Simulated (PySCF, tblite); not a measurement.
# C7H5F3: changes of charge, part 2 of 3

tblite 0.8.0 and PySCF 2.14.0. Atoms count from 0.

## 10. Relaxing the molecule at PBE0-D3(BJ)/def2-SVP

This step treats C₇H₅F₃+ (doublet), labelled `FC(F)(F)[C]1C=CC=C[CH+]1` (the label fixes atoms and charge, not where charge and spin sit).

What the job is given:

```
{"job": {"xc": "PBE0", "basis": "def2-SVP", "d3": "d3bj", "grid": 1, "kind": "geom"}, "charge": 1, "multiplicity": 2}
F      2.629042    -0.203599    -1.316309
C      2.212067     0.048080    -0.081444
F      2.719503     1.203910     0.311494
F      2.676903    -0.915315     0.716915
C      0.678678     0.038852    -0.009628
C     -0.021156    -1.124110    -0.337125
C     -1.409797    -1.156534    -0.397553
C     -2.101714    -0.041822     0.053535
C     -1.394784     1.112611     0.369032
C     -0.003269     1.156627     0.441220
H      0.523572    -2.063269    -0.425306
H     -1.941289    -2.047563    -0.699186
H     -3.182526    -0.079903     0.120795
H     -1.930702     2.060049     0.419885
H      0.535360     2.043950     0.746765
```

The log of the run:

```text
step   0  E = -567.93189547  max force = 0.036960
step   1  E = -567.93751304  max force = 0.012630
step   2  E = -567.93848511  max force = 0.008080
step   3  E = -567.93911613  max force = 0.009743
step   4  E = -567.93959513  max force = 0.005910
step   5  E = -567.93978337  max force = 0.002011
step   6  E = -567.93985891  max force = 0.000949
step   7  E = -567.93988982  max force = 0.001434
step   8  E = -567.93989862  max force = 0.001831
step   9  E = -567.93994504  max force = 0.000447
step  10  E = -567.93995182  max force = 0.000373
optimisation converged
```

Run time: 3.6 min. Hardware: 1 thread of Arm Neoverse V2, shared host; peak memory 0.68 GiB.

Relaxation path:

| step | energy from step 0 (eV) | largest force component (eV/Å) |
| --- | --- | --- |
| 0 | 0.0000 | 1.9006 |
| 1 | -0.1529 | 0.6495 |
| 2 | -0.1793 | 0.4155 |
| 3 | -0.1965 | 0.5010 |
| 4 | -0.2095 | 0.3039 |
| 5 | -0.2146 | 0.1034 |
| 6 | -0.2167 | 0.0488 |
| 7 | -0.2175 | 0.0737 |
| 8 | -0.2178 | 0.0942 |
| 9 | -0.2190 | 0.0230 |
| 10 | -0.2192 | 0.0192 |

Distances of close pairs at the start and the end, largest changes first:

| bond | before (Å) | after (Å) | change (Å) |
| --- | --- | --- | --- |
| C7–C8 | 1.390 | 1.431 | +0.041 |
| C4–C5 | 1.396 | 1.436 | +0.040 |
| C5–C6 | 1.390 | 1.421 | +0.031 |
| C8–C9 | 1.394 | 1.425 | +0.031 |
| C4–C9 | 1.385 | 1.368 | -0.017 |
| C1–C4 | 1.535 | 1.519 | -0.016 |
| C6–C7 | 1.387 | 1.372 | -0.015 |
| C6–H11 | 1.080 | 1.092 | +0.012 |

The next job starts from the end point, and lists it.

| at the end point | value |
| --- | --- |
| point group (found at 0.08 Å tolerance) | Cs |
| rotational constants (GHz, main isotopes) | 2.845, 0.942, 0.808 |
| ⟨S²⟩ | 0.769 |

## 11. Harmonic vibrations (C7H5F3+ (doublet), FC(F)(F)[C]1C=CC=C[CH+]1): PBE0-D3(BJ)/def2-SVP

What the job is given:

```
{"job": {"xc": "PBE0", "basis": "def2-SVP", "d3": "d3bj", "grid": 2, "kind": "hessian"}, "charge": 1, "multiplicity": 2}
F      2.608159    -0.337211    -1.290983
C      2.227745     0.037310    -0.077622
F      2.738102     1.222575     0.197550
F      2.675319    -0.850725     0.799527
C      0.709934     0.067961    -0.018204
C     -0.002217    -1.148260    -0.293712
C     -1.421738    -1.198648    -0.250863
C     -2.122099    -0.060266     0.059470
C     -1.408452     1.150133     0.329541
C      0.014681     1.205529     0.288813
H      0.564612    -2.052044    -0.541692
H     -1.933431    -2.139854    -0.463875
H     -3.213812    -0.060987     0.104772
H     -1.969714     2.057133     0.575206
H      0.536105     2.141434     0.501045
```

The log of the run:

```text
coarse grid: 13960 points
cycle   1  E = -567.7122476666  dE =  2.002e+00  |g| = 6.330e-01  |ddm| = 3.291e+00
cycle   2  E = -567.5655533990  dE =  1.467e-01  |g| = 9.404e-01  |ddm| = 1.273e+00
cycle   3  E = -567.8586694742  dE = -2.931e-01  |g| = 7.235e-02  |ddm| = 7.749e-01
cycle   4  E = -567.8597233709  dE = -1.054e-03  |g| = 5.777e-02  |ddm| = 1.263e-01
cycle   5  E = -567.8615995500  dE = -1.876e-03  |g| = 1.454e-02  |ddm| = 6.710e-02
cycle   6  E = -567.8617200220  dE = -1.205e-04  |g| = 5.787e-03  |ddm| = 2.014e-02
cycle   7  E = -567.8617513099  dE = -3.129e-05  |g| = 2.510e-03  |ddm| = 9.832e-03
cycle   8  E = -567.8617615983  dE = -1.029e-05  |g| = 9.413e-04  |ddm| = 6.475e-03
cycle   9  E = -567.8617649146  dE = -3.316e-06  |g| = 8.298e-04  |ddm| = 3.491e-03
final grid: 140128 points
cycle  10  E = -567.9399048928  dE = -4.088e-05  |g| = 4.407e-03  |ddm| = 2.877e-02
cycle  11  E = -567.9399038754  dE =  1.017e-06  |g| = 5.362e-03  |ddm| = 1.046e-02
cycle  12  E = -567.9399157200  dE = -1.184e-05  |g| = 6.816e-04  |ddm| = 5.300e-03
cycle  13  E = -567.9399163260  dE = -6.059e-07  |g| = 4.006e-04  |ddm| = 1.203e-03
cycle  14  E = -567.9399168328  dE = -5.068e-07  |g| = 2.730e-04  |ddm| = 1.154e-03
cycle  15  E = -567.9399175901  dE = -7.573e-07  |g| = 2.872e-04  |ddm| = 2.295e-03
cycle  16  E = -567.9399181870  dE = -5.969e-07  |g| = 1.556e-04  |ddm| = 2.901e-03
cycle  17  E = -567.9399183301  dE = -1.431e-07  |g| = 5.456e-05  |ddm| = 1.941e-03
cycle  18  E = -567.9399183345  dE = -4.409e-09  |g| = 1.619e-05  |ddm| = 2.417e-04
cycle  19  E = -567.9399183350  dE = -4.322e-10  |g| = 4.149e-06  |ddm| = 9.097e-05
cycle  20  E = -567.9399183350  dE = -2.274e-11  |g| = 2.380e-06  |ddm| = 1.146e-05
converged SCF energy = -567.9399183350

mode    cm-1
  1      30.5
  2     113.6
  3     172.2
  4     263.3
  5     281.2
  6     312.5
  7     394.4
  8     399.8
  9     502.3
 10     513.7
 11     592.7
 12     624.1
 13     626.4
 14     745.5
 15     785.7
 16     879.3
 17     935.9
 18     991.8
 19    1005.3
 20    1009.8
 21    1018.1
 22    1037.3
 23    1081.9
 24    1111.0
 25    1194.8
 26    1265.3
 27    1296.0
 28    1305.8
 29    1337.3
 30    1422.1
 31    1438.0
 32    1457.1
 33    1581.8
 34    1714.5
 35    3219.1
 36    3226.6
 37    3239.0
 38    3245.9
 39    3249.9
ZPE 272.877  H(298)-E 297.555  G(298)-E 183.183 kJ/mol  S 383.61 J/(mol K)
```

It took 24 min on 1 thread of Arm Neoverse V2, shared host; peak memory 2.6 GiB.

Zero-point energy 272.88 kJ/mol (xTB gave 252.67).

## 12. Single point (C₇H₅F₃): wB97X-D3(BJ)/ma-def2-SVP

Geometry: PBE0-D3(BJ)/def2-SVP, that of another charge or spin state.

The job, as its differences from that of step 11:

```diff
@@ -1,2 +1,2 @@
-{"job": {"xc": "PBE0", "basis": "def2-SVP", "d3": "d3bj", "grid": 2, "kind": "hessian"}, "charge": 1, "multiplicity": 2}
+{"job": {"kind": "sp", "xc": "wB97X", "basis": "ma-def2-SVP", "d3": "d3bj", "grid": 2}, "charge": 0, "multiplicity": 1}
 F      2.608159    -0.337211    -1.290983
```

The log of the run:

```text
coarse grid: 13960 points
cycle   1  E = -568.7945294262  dE =  2.111e+00  |g| = 9.020e-01  |ddm| = 1.005e+01
cycle   2  E = -568.8235799249  dE = -2.905e-02  |g| = 9.117e-01  |ddm| = 2.625e+00
cycle   3  E = -568.9544376839  dE = -1.309e-01  |g| = 6.587e-02  |ddm| = 1.298e+00
cycle   4  E = -568.9552714673  dE = -8.338e-04  |g| = 2.963e-02  |ddm| = 1.947e-01
cycle   5  E = -568.9554753437  dE = -2.039e-04  |g| = 7.481e-03  |ddm| = 8.350e-02
cycle   6  E = -568.9554901703  dE = -1.483e-05  |g| = 1.959e-03  |ddm| = 1.668e-02
cycle   7  E = -568.9554914213  dE = -1.251e-06  |g| = 4.573e-04  |ddm| = 5.484e-03
final grid: 140128 points
cycle   8  E = -569.0345864129  dE = -2.841e-05  |g| = 4.809e-03  |ddm| = 9.122e-02
cycle   9  E = -569.0345872525  dE = -8.396e-07  |g| = 4.386e-03  |ddm| = 1.319e-02
cycle  10  E = -569.0345901225  dE = -2.870e-06  |g| = 3.699e-04  |ddm| = 5.024e-03
cycle  11  E = -569.0345901494  dE = -2.686e-08  |g| = 1.308e-04  |ddm| = 1.018e-03
cycle  12  E = -569.0345901544  dE = -5.021e-09  |g| = 3.798e-05  |ddm| = 5.290e-04
converged SCF energy = -569.0345901544
```

Run time: 12 s. Hardware: 1 thread of Arm Neoverse V2, shared host; peak memory 0.98 GiB.

## 13. Single point (C₇H₅F₃+ (doublet), FC(F)(F)[C]1C=CC=C[CH+]1): wB97X-D3(BJ)/ma-def2-SVP

Geometry: PBE0-D3(BJ)/def2-SVP.

The job, as its differences from that of step 12:

```diff
@@ -1,2 +1,2 @@
-{"job": {"kind": "sp", "xc": "wB97X", "basis": "ma-def2-SVP", "d3": "d3bj", "grid": 2}, "charge": 0, "multiplicity": 1}
+{"job": {"kind": "sp", "xc": "wB97X", "basis": "ma-def2-SVP", "d3": "d3bj", "grid": 2}, "charge": 1, "multiplicity": 2}
 F      2.608159    -0.337211    -1.290983
```

The log of the run:

```text
final grid: 140128 points
cycle   1  E = -568.6712477049  dE = -2.588e-02  |g| = 1.517e-01  |ddm| = 1.067e+00
cycle   2  E = -568.6782725673  dE = -7.025e-03  |g| = 1.023e-01  |ddm| = 5.912e-01
cycle   3  E = -568.6834081549  dE = -5.136e-03  |g| = 1.170e-02  |ddm| = 2.105e-01
cycle   4  E = -568.6835316010  dE = -1.234e-04  |g| = 6.046e-03  |ddm| = 2.377e-02
cycle   5  E = -568.6835984506  dE = -6.685e-05  |g| = 2.675e-03  |ddm| = 2.094e-02
cycle   6  E = -568.6836074476  dE = -8.997e-06  |g| = 8.266e-04  |ddm| = 8.313e-03
cycle   7  E = -568.6836082503  dE = -8.027e-07  |g| = 2.923e-04  |ddm| = 3.420e-03
cycle   8  E = -568.6836083418  dE = -9.153e-08  |g| = 1.223e-04  |ddm| = 1.040e-03
cycle   9  E = -568.6836083620  dE = -2.024e-08  |g| = 5.393e-05  |ddm| = 3.857e-04
cycle  10  E = -568.6836083695  dE = -7.478e-09  |g| = 2.942e-05  |ddm| = 1.945e-04
converged SCF energy = -568.6836083695
```

It took 28 s on 1 thread of Arm Neoverse V2, shared host; peak memory 1.2 GiB.

## 14. Changes of charge: wB97X-D3(BJ)/ma-def2-SVP

This step combines the energies above: geometries from PBE0-D3(BJ)/def2-SVP, zero-point and thermal terms from PBE0-D3(BJ)/def2-SVP.

What the job is given:

```
{"job": {"kind": "rx", "dirs": [1], "geom": {"xc": "PBE0", "basis": "def2-SVP", "d3": "d3bj", "grid": 1}, "hess": 1, "level": {"xc": "wB97X", "basis": "ma-def2-SVP", "d3": "d3bj"}}, "charge": 0, "multiplicity": 1}
F      2.633759     0.178396    -1.289013
C      2.188547     0.023182    -0.035490
F      2.701788     1.021430     0.689694
F      2.709222    -1.120190     0.422084
C      0.685954     0.006933     0.015318
C      0.000306    -1.179396    -0.251466
C     -1.391699    -1.189041    -0.255994
C     -2.098725    -0.016418     0.008449
C     -1.412344     1.165839     0.280197
C     -0.019359     1.179913     0.284107
H      0.560143    -2.095569    -0.449393
H     -1.927698    -2.117810    -0.463901
H     -3.191269    -0.025446     0.005857
H     -1.964657     2.083772     0.493535
H      0.524747     2.100390     0.502930
```

Output (the driver's rows laid out field by field):

```text
ionisation and electron attachment, wB97X-D3(BJ)/ma-def2-SVP // PBE0-D3(BJ)/def2-SVP

row 1
  change                  oxidation
  charge                  1
  multiplicity            2
  vertical_ev             9.9567
  vertical_s2             0.774
  formula                 C7H5F3
  smiles                  FC(F)(F)[C]1C=CC=C[CH+]1
  kept                    yes
  pieces                  1
  point_group             Cs
  adiabatic_electronic_ev 9.7561
  adiabatic_ev            9.6825
  free_energy_ev          9.6558
  s2                      0.772
  bonds_moved             4 5 1.396 1.436; 7 8 1.394 1.431; 8 9 1.393 1.425; 5 6 1.392 1.421
  spin_on                 8 C 0.465; 5 C 0.454
  charge_moved            8 C 0.197; 5 C 0.189
  vertical_back_ev        9.5507
  relaxation_parent_ev    0.2054
  relaxation_ion_ev       0.2006
  reorganisation_ev       0.406
```

Run time: 42 min. Hardware: 1 thread of Arm Neoverse V2, shared host; peak memory 1.2 GiB.

Energy taken up on oxidation, or given off on reduction (eV; adiabatic with zero-point energy):

| change | product | vertical | adiabatic | free energy | reorganisation | ⟨S²⟩ |
| --- | --- | --- | --- | --- | --- | --- |
| oxidation (multiplicity 2) | FC(F)(F)[C]1C=CC=C[CH+]1 | 9.96 | 9.68 | 9.66 | 0.41 | 0.77 |

On oxidation to multiplicity 2 charge changes most on C8 (+0.20 e), C5 (+0.19 e); the spin sits on C8 (0.47), C5 (0.45); the bond C4–C5 goes from 1.396 to 1.436 Å.

## 15. Single point (C7H5F3): B3LYP/def2-TZVP

Geometry: PBE0-D3(BJ)/def2-SVP.

The job, as its differences from that of step 14:

```diff
@@ -1,2 +1,2 @@
-{"job": {"kind": "rx", "dirs": [1], "geom": {"xc": "PBE0", "basis": "def2-SVP", "d3": "d3bj", "grid": 1}, "hess": 1, "level": {"xc": "wB97X", "basis": "ma-def2-SVP", "d3": "d3bj"}}, "charge": 0, "multiplicity": 1}
+{"job": {"kind": "sp", "xc": "B3LYP", "basis": "def2-TZVP", "grid": 2}, "charge": 0, "multiplicity": 1}
 F      2.633759     0.178396    -1.289013
```

The log of the run:

```text
coarse grid: 13960 points
cycle   1  E = -569.3701689386  dE =  1.730e+00  |g| = 9.871e-01  |ddm| = 4.127e+00
cycle   2  E = -569.1481884178  dE =  2.220e-01  |g| = 1.573e+00  |ddm| = 1.332e+00
cycle   3  E = -569.5308820935  dE = -3.827e-01  |g| = 1.159e-01  |ddm| = 8.312e-01
cycle   4  E = -569.5323474735  dE = -1.465e-03  |g| = 8.913e-02  |ddm| = 1.873e-01
cycle   5  E = -569.5344213562  dE = -2.074e-03  |g| = 1.801e-02  |ddm| = 7.994e-02
cycle   6  E = -569.5344978782  dE = -7.652e-05  |g| = 5.247e-03  |ddm| = 1.636e-02
cycle   7  E = -569.5345046233  dE = -6.745e-06  |g| = 6.636e-04  |ddm| = 4.262e-03
final grid: 140128 points
cycle   8  E = -569.5305982185  dE = -9.798e-05  |g| = 6.119e-03  |ddm| = 1.181e-01
cycle   9  E = -569.5305934905  dE =  4.728e-06  |g| = 7.860e-03  |ddm| = 1.043e-02
cycle  10  E = -569.5306055272  dE = -1.204e-05  |g| = 7.623e-04  |ddm| = 5.703e-03
cycle  11  E = -569.5306055893  dE = -6.213e-08  |g| = 3.366e-04  |ddm| = 7.299e-04
cycle  12  E = -569.5306056118  dE = -2.250e-08  |g| = 8.027e-05  |ddm| = 2.777e-04
cycle  13  E = -569.5306056129  dE = -1.111e-09  |g| = 3.058e-05  |ddm| = 9.278e-05
converged SCF energy = -569.5306056129
```

It took 24 s on 1 thread of Arm Neoverse V2, shared host; peak memory 1.2 GiB.

## 16. Single point (C₇H₅F₃+ (doublet)): B3LYP/def2-TZVP

Geometry: PBE0-D3(BJ)/def2-SVP, that of another charge or spin state.

The job, as its differences from that of step 15:

```diff
@@ -1,2 +1,2 @@
-{"job": {"kind": "sp", "xc": "B3LYP", "basis": "def2-TZVP", "grid": 2}, "charge": 0, "multiplicity": 1}
+{"job": {"kind": "sp", "xc": "B3LYP", "basis": "def2-TZVP", "grid": 2}, "charge": 1, "multiplicity": 2}
 F      2.633759     0.178396    -1.289013
```

The log of the run:

```text
final grid: 140128 points
cycle   1  E = -569.1736013186  dE =  1.155e-10  |g| = 2.973e-05  |ddm| = 3.964e-05
converged SCF energy = -569.1736013186
```

Run time: 3.8 min. Hardware: 1 thread of Arm Neoverse V2, shared host; peak memory 1.5 GiB.

## 17. Single point (C₇H₅F₃): B3LYP/def2-TZVP

Geometry: PBE0-D3(BJ)/def2-SVP, that of another charge or spin state.

What the job is given:

```
{"job": {"kind": "sp", "xc": "B3LYP", "basis": "def2-TZVP", "grid": 2}, "charge": 0, "multiplicity": 1}
F      2.608159    -0.337211    -1.290983
C      2.227745     0.037310    -0.077622
F      2.738102     1.222575     0.197550
F      2.675319    -0.850725     0.799527
C      0.709934     0.067961    -0.018204
C     -0.002217    -1.148260    -0.293712
C     -1.421738    -1.198648    -0.250863
C     -2.122099    -0.060266     0.059470
C     -1.408452     1.150133     0.329541
C      0.014681     1.205529     0.288813
H      0.564612    -2.052044    -0.541692
H     -1.933431    -2.139854    -0.463875
H     -3.213812    -0.060987     0.104772
H     -1.969714     2.057133     0.575206
H      0.536105     2.141434     0.501045
```

The log of the run:

```text
coarse grid: 13960 points
cycle   1  E = -569.3686326586  dE =  1.670e+00  |g| = 9.680e-01  |ddm| = 3.954e+00
cycle   2  E = -569.1723368006  dE =  1.963e-01  |g| = 1.509e+00  |ddm| = 1.259e+00
cycle   3  E = -569.5222231769  dE = -3.499e-01  |g| = 1.079e-01  |ddm| = 7.764e-01
cycle   4  E = -569.5232634774  dE = -1.040e-03  |g| = 8.756e-02  |ddm| = 1.722e-01
cycle   5  E = -569.5252848682  dE = -2.021e-03  |g| = 1.721e-02  |ddm| = 7.608e-02
cycle   6  E = -569.5253547710  dE = -6.990e-05  |g| = 5.138e-03  |ddm| = 1.542e-02
cycle   7  E = -569.5253612150  dE = -6.444e-06  |g| = 7.240e-04  |ddm| = 3.969e-03
final grid: 140128 points
cycle   8  E = -569.5220084440  dE = -9.413e-05  |g| = 5.753e-03  |ddm| = 1.148e-01
cycle   9  E = -569.5220046070  dE =  3.837e-06  |g| = 7.163e-03  |ddm| = 9.457e-03
cycle  10  E = -569.5220150849  dE = -1.048e-05  |g| = 6.898e-04  |ddm| = 5.137e-03
cycle  11  E = -569.5220151383  dE = -5.341e-08  |g| = 3.172e-04  |ddm| = 6.793e-04
cycle  12  E = -569.5220151591  dE = -2.080e-08  |g| = 1.008e-04  |ddm| = 2.896e-04
cycle  13  E = -569.5220151613  dE = -2.180e-09  |g| = 4.208e-05  |ddm| = 9.721e-05
converged SCF energy = -569.5220151613
```

Run time: 24 s. Hardware: 1 thread of Arm Neoverse V2, shared host; peak memory 1.2 GiB.

## 18. Single point (C7H5F3+ (doublet), FC(F)(F)[C]1C=CC=C[CH+]1): B3LYP/def2-TZVP

Geometry: PBE0-D3(BJ)/def2-SVP.

The job, as its differences from that of step 17:

```diff
@@ -1,2 +1,2 @@
-{"job": {"kind": "sp", "xc": "B3LYP", "basis": "def2-TZVP", "grid": 2}, "charge": 0, "multiplicity": 1}
+{"job": {"kind": "sp", "xc": "B3LYP", "basis": "def2-TZVP", "grid": 2}, "charge": 1, "multiplicity": 2}
 F      2.608159    -0.337211    -1.290983
```

The log of the run:

```text
final grid: 140128 points
cycle   1  E = -569.1363426697  dE =  4.602e-03  |g| = 2.877e-01  |ddm| = 6.059e-01
cycle   2  E = -569.1154868226  dE =  2.086e-02  |g| = 3.561e-01  |ddm| = 4.833e-01
cycle   3  E = -569.1791759365  dE = -6.369e-02  |g| = 2.579e-02  |ddm| = 2.514e-01
cycle   4  E = -569.1794072556  dE = -2.313e-04  |g| = 8.876e-03  |ddm| = 2.572e-02
cycle   5  E = -569.1794433287  dE = -3.607e-05  |g| = 3.906e-03  |ddm| = 8.961e-03
cycle   6  E = -569.1794521261  dE = -8.797e-06  |g| = 1.566e-03  |ddm| = 4.727e-03
cycle   7  E = -569.1794536231  dE = -1.497e-06  |g| = 7.984e-04  |ddm| = 1.743e-03
cycle   8  E = -569.1794539261  dE = -3.030e-07  |g| = 5.148e-04  |ddm| = 9.791e-04
cycle   9  E = -569.1794540741  dE = -1.480e-07  |g| = 1.483e-04  |ddm| = 4.426e-04
cycle  10  E = -569.1794540868  dE = -1.267e-08  |g| = 4.687e-05  |ddm| = 1.410e-04
cycle  11  E = -569.1794540892  dE = -2.433e-09  |g| = 2.588e-05  |ddm| = 7.531e-05
converged SCF energy = -569.1794540892
```

It took 44 s on 1 thread of Arm Neoverse V2, shared host; peak memory 1.5 GiB.

## 19. Changes of charge: B3LYP/def2-TZVP

This step combines the energies above: geometries from PBE0-D3(BJ)/def2-SVP, zero-point and thermal terms from PBE0-D3(BJ)/def2-SVP.

What the job is given:

```
{"job": {"kind": "rx", "dirs": [1], "geom": {"xc": "PBE0", "basis": "def2-SVP", "d3": "d3bj", "grid": 1}, "hess": 1, "level": {"xc": "B3LYP", "basis": "def2-TZVP"}}, "charge": 0, "multiplicity": 1}
F      2.633759     0.178396    -1.289013
C      2.188547     0.023182    -0.035490
F      2.701788     1.021430     0.689694
F      2.709222    -1.120190     0.422084
C      0.685954     0.006933     0.015318
C      0.000306    -1.179396    -0.251466
C     -1.391699    -1.189041    -0.255994
C     -2.098725    -0.016418     0.008449
C     -1.412344     1.165839     0.280197
C     -0.019359     1.179913     0.284107
H      0.560143    -2.095569    -0.449393
H     -1.927698    -2.117810    -0.463901
H     -3.191269    -0.025446     0.005857
H     -1.964657     2.083772     0.493535
H      0.524747     2.100390     0.502930
```

Output (the driver's rows laid out field by field):

```text
ionisation and electron attachment, B3LYP/def2-TZVP // PBE0-D3(BJ)/def2-SVP

row 1
  change                  oxidation
  charge                  1
  multiplicity            2
  vertical_ev             9.7146
  vertical_s2             0.763
  formula                 C7H5F3
  smiles                  FC(F)(F)[C]1C=CC=C[CH+]1
  kept                    yes
  pieces                  1
  point_group             Cs
  adiabatic_electronic_ev 9.5553
  adiabatic_ev            9.4817
  free_energy_ev          9.455
  s2                      0.764
  bonds_moved             4 5 1.396 1.436; 7 8 1.394 1.431; 8 9 1.393 1.425; 5 6 1.392 1.421
  spin_on                 8 C 0.441; 5 C 0.441
  charge_moved            8 C 0.184; 5 C 0.178
  vertical_back_ev        9.3216
  relaxation_parent_ev    0.2338
  relaxation_ion_ev       0.1593
  reorganisation_ev       0.3931
```

Wall time 5.3 min (1 thread of Arm Neoverse V2, shared host); peak memory 1.5 GiB.

Energy taken up on oxidation, or given off on reduction (eV; adiabatic with zero-point energy):

| change | product | vertical | adiabatic | free energy | reorganisation | ⟨S²⟩ |
| --- | --- | --- | --- | --- | --- | --- |
| oxidation (multiplicity 2) | FC(F)(F)[C]1C=CC=C[CH+]1 | 9.71 | 9.48 | 9.46 | 0.39 | 0.76 |

On oxidation to multiplicity 2 charge changes most on C8 (+0.18 e), C5 (+0.18 e); the spin sits on C8 (0.44), C5 (0.44); the bond C4–C5 goes from 1.396 to 1.436 Å.

## 20. Single point (C₇H₅F₃): BHandHLYP/ma-def2-SVP

Geometry: PBE0-D3(BJ)/def2-SVP.

The job, as its differences from that of step 19:

```diff
@@ -1,2 +1,2 @@
-{"job": {"kind": "rx", "dirs": [1], "geom": {"xc": "PBE0", "basis": "def2-SVP", "d3": "d3bj", "grid": 1}, "hess": 1, "level": {"xc": "B3LYP", "basis": "def2-TZVP"}}, "charge": 0, "multiplicity": 1}
+{"job": {"kind": "sp", "xc": "BHandHLYP", "basis": "ma-def2-SVP", "grid": 3, "scf": {"damp": 0.5}}, "charge": 0, "multiplicity": 1}
 F      2.633759     0.178396    -1.289013
```

The log of the run:

```text
damping 0.50 in the first 6 cycles
final grid: 190656 points
cycle   1  E = -568.4644854486  dE =  2.028e+00  |g| = 8.719e-01  |ddm| = 1.023e+01
cycle   2  E = -568.6035319184  dE = -1.390e-01  |g| = 1.704e-01  |ddm| = 1.255e+00
cycle   3  E = -568.6109628266  dE = -7.431e-03  |g| = 8.443e-02  |ddm| = 3.675e-01
cycle   4  E = -568.6129024277  dE = -1.940e-03  |g| = 4.670e-02  |ddm| = 1.876e-01
cycle   5  E = -568.6135234599  dE = -6.210e-04  |g| = 2.684e-02  |ddm| = 1.134e-01
cycle   6  E = -568.6138308198  dE = -3.074e-04  |g| = 4.630e-03  |ddm| = 1.318e-01
cycle   7  E = -568.6138409617  dE = -1.014e-05  |g| = 1.413e-03  |ddm| = 2.613e-02
cycle   8  E = -568.6138410614  dE = -9.975e-08  |g| = 1.584e-03  |ddm| = 5.696e-03
cycle   9  E = -568.6138417551  dE = -6.936e-07  |g| = 1.020e-04  |ddm| = 3.082e-03
cycle  10  E = -568.6138417583  dE = -3.240e-09  |g| = 3.315e-05  |ddm| = 3.291e-04
converged SCF energy = -568.6138417583
```

It took 15 s on 1 thread of Arm Neoverse V2, shared host; peak memory 1 GiB.

(Continued in part 3 of 3.)
